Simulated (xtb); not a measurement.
# [C7H7]+ (SMILES [CH2+]c1ccccc1) at GFN1-xTB

Aim: the vertical ionisation energy of [C7H7]+ at GFN1-xTB, from 2 runs. 

The calculation is run with xtb 6.7.1.

3 further runs of the same task are left out: 3 set aside as unsound or not needed.

### Step 1. The molecule

[C7H7]+: 14 atoms, total charge +1, spin state singlet. SMILES: `[CH2+]c1ccccc1`. The coordinates come from a GFN2-xTB relaxation. This is one conformer, not always the lowest.

Bond lengths: C1–C2 1.363 Å, C2–C3 1.439 Å, C3–C4 1.369 Å, C4–C5 1.401 Å, C5–C6 1.401 Å, C2–C7 1.439 Å, C6–C7 1.369 Å, C1–H8 1.081 Å, C1–H9 1.081 Å, C3–H10 1.080 Å, C4–H11 1.080 Å, C5–H12 1.081 Å, C6–H13 1.080 Å, C7–H14 1.080 Å. Some angles: C1–C2–C3 120.8°, C1–C2–C7 120.8°, C3–C2–C7 118.4°, C2–C3–C4 120.2°, C3–C4–C5 119.9°, C4–C5–C6 121.3°, C5–C6–C7 119.9°, C2–C7–C6 120.2°, C2–C1–H8 121.6°, C2–C1–H9 121.6°.

### Step 2. Energy and forces at GFN1-xTB

Contents of input.inp:

```
$chrg 1
$spin 0
$end
```

Contents of in.coord:

```
$coord angs
     0.1391300    -1.5874200     1.6315800  C
     0.0549100    -0.6389900     0.6556700  C
     0.7324500    -0.8128500    -0.6020100  C
     0.6415300     0.1485600    -1.5726200  C
    -0.1136400     1.3061900    -1.3417000  C
    -0.7863600     1.5072100    -0.1289000  C
    -0.7125200     0.5614600     0.8583600  C
     0.7135500    -2.4925300     1.4930700  H
    -0.3639100    -1.4684100     2.5809500  H
     1.3093500    -1.7120900    -0.7611200  H
     1.1485900     0.0221800    -2.5174100  H
    -0.1780700     2.0597000    -2.1145500  H
    -1.3605800     2.4094300     0.0189600  H
    -1.2244300     0.6975700     1.7997100  H
$end
```

The run is started by

```
$ xtb --grad --input input.inp --gfn1 -- in.coord > xtb.out
```

What it wrote:

```text
* xtb version 6.7.1
[...]
[WARNING] Please study the warnings concerning your input carefully
-1- prog_main_parseArguments: The use of '--gfn1' is discouraged, please use '--gfn 1' next time
########################################################################
[...]
          :  # basis functions                  42          :
[...]
          :  # electrons                        34          :
[...]
          :  Hamiltonian                  GFN1-xTB          :
[...]
          :  net charge                          1          :
          :  unpaired electrons                  0          :
[...]
   *** convergence criteria satisfied after 11 iterations ***
[...]
         ::                     SUMMARY                     ::
         :::::::::::::::::::::::::::::::::::::::::::::::::::::
         :: total energy             -18.025079425335 Eh    ::
         :: gradient norm              0.008610000025 Eh/a0 ::
         :: HOMO-LUMO gap              1.886840316641 eV    ::
         ::.................................................::
         :: SCC energy               -18.360201668370 Eh    ::
         :: -> electrostatic           0.109315585309 Eh    ::
         :: repulsion energy           0.341093158460 Eh    ::
         :: dispersion energy         -0.005970915425 Eh    ::
         :: halogen bond corr.         0.000000000000 Eh    ::
         :: add. restraining           0.000000000000 Eh    ::
         :: total charge               1.000000000000 e     ::
         :::::::::::::::::::::::::::::::::::::::::::::::::::::
[...]
        17        2.0000           -0.6508539             -17.7106 (HOMO)
        18                         -0.5815138             -15.8238 (LUMO)
[...]
     #   Z sym  total        # sym  WBO       # sym  WBO       # sym  WBO
 ---------------------------------------------------------------------------
     1   6 C    3.863 --     2 C    1.597     9 H    0.971     8 H    0.971
                             5 C    0.114
     2   6 C    3.989 --     1 C    1.597     3 C    1.170     7 C    1.170
     3   6 C    3.965 --     4 C    1.559     2 C    1.170    10 H    0.966
     4   6 C    3.985 --     3 C    1.559     5 C    1.351    11 H    0.963
     5   6 C    3.937 --     4 C    1.351     6 C    1.351    12 H    0.966
                             1 C    0.114
     6   6 C    3.985 --     7 C    1.559     5 C    1.351    13 H    0.963
     7   6 C    3.965 --     6 C    1.559     2 C    1.170    14 H    0.966
     8   1 H    0.991 --     1 C    0.971
     9   1 H    0.991 --     1 C    0.971
    10   1 H    0.991 --     3 C    0.966
    11   1 H    0.990 --     4 C    0.963
[...]
          | TOTAL ENERGY              -18.025079425335 Eh   |
          | GRADIENT NORM               0.008610000025 Eh/α |
          | HOMO-LUMO GAP               1.886840316641 eV   |
           -------------------------------------------------
[...]
```

Standard error:

```text
normal termination of xtb
```

It took 0.03 s on 1 thread of Intel Xeon 6975P-C (Granite Rapids), shared host.

### Step 3. Doublet [C7H7]2+, same level

Contents of start.xyz:

```xyz
14

C      0.139130    -1.587420     1.631580
C      0.054910    -0.638990     0.655670
C      0.732450    -0.812850    -0.602010
C      0.641530     0.148560    -1.572620
C     -0.113640     1.306190    -1.341700
C     -0.786360     1.507210    -0.128900
C     -0.712520     0.561460     0.858360
H      0.713550    -2.492530     1.493070
H     -0.363910    -1.468410     2.580950
H      1.309350    -1.712090    -0.761120
H      1.148590     0.022180    -2.517410
H     -0.178070     2.059700    -2.114550
H     -1.360580     2.409430     0.018960
H     -1.224430     0.697570     1.799710
```

The run is started by

```
$ xtb --json --grad --gfn 1 -c 2 --uhf 1 --parallel 1 -- start.xyz > out.txt
```

What it wrote:

```text
* xtb version 6.7.1
[...]
          :  # basis functions                  42          :
[...]
          :  # electrons                        33          :
[...]
          :  Hamiltonian                  GFN1-xTB          :
[...]
          :  net charge                          2          :
          :  unpaired electrons                  1          :
[...]
   *** convergence criteria satisfied after 13 iterations ***
[...]
         ::                     SUMMARY                     ::
         :::::::::::::::::::::::::::::::::::::::::::::::::::::
         :: total energy             -17.260538922216 Eh    ::
         :: gradient norm              0.050541324961 Eh/a0 ::
         :: HOMO-LUMO gap              2.297781343973 eV    ::
         ::.................................................::
         :: SCC energy               -17.595661165251 Eh    ::
         :: -> electrostatic           0.416925451571 Eh    ::
         :: repulsion energy           0.341093158460 Eh    ::
         :: dispersion energy         -0.005970915425 Eh    ::
         :: halogen bond corr.         0.000000000000 Eh    ::
         :: add. restraining           0.000000000000 Eh    ::
         :: total charge               2.000000000001 e     ::
         :::::::::::::::::::::::::::::::::::::::::::::::::::::
[...]
        17        1.2792           -0.8756163             -23.8267 (HOMO)
        18                         -0.7911744             -21.5290 (LUMO)
[...]
     #   Z sym  total        # sym  WBO       # sym  WBO       # sym  WBO
 ---------------------------------------------------------------------------
     1   6 C    3.723 --     2 C    1.512     8 H    0.945     9 H    0.945
                             5 C    0.106
     2   6 C    3.941 --     1 C    1.512     3 C    1.181     7 C    1.181
     3   6 C    3.698 --     4 C    1.365     2 C    1.181    10 H    0.927
     4   6 C    3.763 --     3 C    1.365     5 C    1.336    11 H    0.905
     5   6 C    3.873 --     4 C    1.336     6 C    1.336    12 H    0.948
                             1 C    0.106
     6   6 C    3.763 --     7 C    1.365     5 C    1.336    13 H    0.905
     7   6 C    3.698 --     6 C    1.365     2 C    1.181    14 H    0.927
     8   1 H    0.961 --     1 C    0.945
     9   1 H    0.961 --     1 C    0.945
    10   1 H    0.948 --     3 C    0.927
    11   1 H    0.929 --     4 C    0.905
[...]
          | TOTAL ENERGY              -17.260538922216 Eh   |
          | GRADIENT NORM               0.050541324961 Eh/α |
          | HOMO-LUMO GAP               2.297781343973 eV   |
           -------------------------------------------------
[...]
```

Standard error:

```text
normal termination of xtb
```

Run time: 0.03 s. Hardware: 1 thread of Intel Xeon 6975P-C (Granite Rapids), shared host.

### Step 4. Summary of results

Level: GFN1-xTB.

| quantity | value |
| --- | --- |
| singlet [C7H7]+: total energy | -18.02508 Eh |
| singlet [C7H7]+: HOMO energy | -17.71 eV |
| singlet [C7H7]+: LUMO energy | -15.82 eV |
| singlet [C7H7]+: HOMO–LUMO gap | 1.89 eV |
| singlet [C7H7]+: dispersion energy | -15.68 kJ/mol |
| singlet [C7H7]+: largest force on an atom | 0.152 eV/Å |
| doublet [C7H7]2+: total energy | -17.26054 Eh |
| doublet [C7H7]2+: HOMO energy (partly filled) | -23.83 eV |
| doublet [C7H7]2+: LUMO energy | -21.53 eV |
| doublet [C7H7]2+: dispersion energy | -15.68 kJ/mol |
| doublet [C7H7]2+: largest force on an atom | 1.185 eV/Å |
| vertical ionisation energy (to the doublet dication) | 20.804 eV |

**Reading.** Removing an electron at fixed nuclei costs 20.80 eV (480 kcal/mol). No empirical shift is applied, and without it xTB methods put this difference several eV too high. Mulliken charges (singlet [C7H7]+) run from +0.01 on C4 to +0.11 on C1. Mulliken charges (doublet [C7H7]2+) run from +0.04 on C2 to +0.18 on H11.
